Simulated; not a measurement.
# NiWO4: the cost of one run

Program: an electronic-structure code. Level of theory: DFT PBE+U (U_eff = 6.2 eV on Ni 3d), scalar-relativistic, plane waves, PAW. These are calculated values, not measurements.

## 1. The structure to begin with

The structure is monoclinic, space group P2/c (No. 13). Conventional cell: a = 4.599 Å, b = 5.661 Å, c = 4.907 Å, α = 90.00°, β = 90.03°, γ = 90.00°. Ni (site symmetry 2) has 6 O at 1.99 to 2.07 Å as nearest neighbours. W (site symmetry 2) is surrounded by 6 O at 1.80 to 2.11 Å. Around O (site symmetry 1) lie 2 W at 1.96 to 2.11 Å and 1 Ni at 1.99 Å. O (site symmetry 1) has 1 W at 1.80 Å and 2 Ni at 2.06 to 2.07 Å as nearest neighbours.

Coordinates:

```
CELL_PARAMETERS angstrom
4.59920 0.00000 0.00000
0.00000 5.66060 0.00000
-0.00257 0.00000 4.90680
ATOMIC_POSITIONS crystal
Ni 0.50000 0.66160 0.25000
Ni 0.50000 0.33840 0.75000
W 0.00000 0.17860 0.25000
W 0.00000 0.82140 0.75000
O 0.22410 0.11050 0.92040
O 0.77590 0.11050 0.57960
O 0.77590 0.88950 0.07960
O 0.22410 0.88950 0.42040
O 0.26440 0.37720 0.39530
O 0.73560 0.37720 0.10470
O 0.73560 0.62280 0.60470
O 0.26440 0.62280 0.89530
```

The moments start at Ni 2.00 μB.

## 2. First run, at the start cell

Contents of input.yaml:

```yaml
crystal:
  lattice:
    - [4.5992, 0.0, 0.0]
    - [0.0, 5.6606, 0.0]
    - [-0.0025691944, 0.0, 4.9067993274]
  atoms:
    - { symbol: Ni, position: [0.5, 0.6616, 0.25], spin: 2.0 }
    - { symbol: Ni, position: [0.5, 0.3384, 0.75], spin: 2.0 }
    - { symbol: W, position: [0.0, 0.1786, 0.25] }
    - { symbol: W, position: [0.0, 0.8214, 0.75] }
    - { symbol: O, position: [0.2241, 0.1105, 0.9204] }
    - { symbol: O, position: [0.7759, 0.1105, 0.5796] }
    - { symbol: O, position: [0.7759, 0.8895, 0.0796] }
    - { symbol: O, position: [0.2241, 0.8895, 0.4204] }
    - { symbol: O, position: [0.2644, 0.3772, 0.3953] }
    - { symbol: O, position: [0.7356, 0.3772, 0.1047] }
    - { symbol: O, position: [0.7356, 0.6228, 0.6047] }
    - { symbol: O, position: [0.2644, 0.6228, 0.8953] }
basis:
  ecutwfc: 420
  ecutrho_ratio: 4
kpoints:
  mp_grid: { grid: [3, 3, 3] }
hamiltonian:
  xc: pbe
  hubbard: { sites: [{ species: Ni, l: d, u_eff: 6.2 }] }
scf:
  occupations: { method: gaussian, width: 0.05 }
output:
  forces: true
  stress: true
  eigenvalues: true
  populations: true
  hubbard: { sites: [{ species: Ni, l: d }] }
magnetization:
  spin_polarized: true
```

The run is started by

```bash
$ dft run input.yaml --threads 8 --pin off --max-ram 22528MiB --backend cpu --events-out ev --progress --plain --runs-dir out
```

**Question.** How long does this run take on 8 threads of Intel Xeon at 2.50GHz (Skylake/Cascade Lake), shared host, and how much memory does it need?

About 29 s, with a peak of 1.1 GiB.
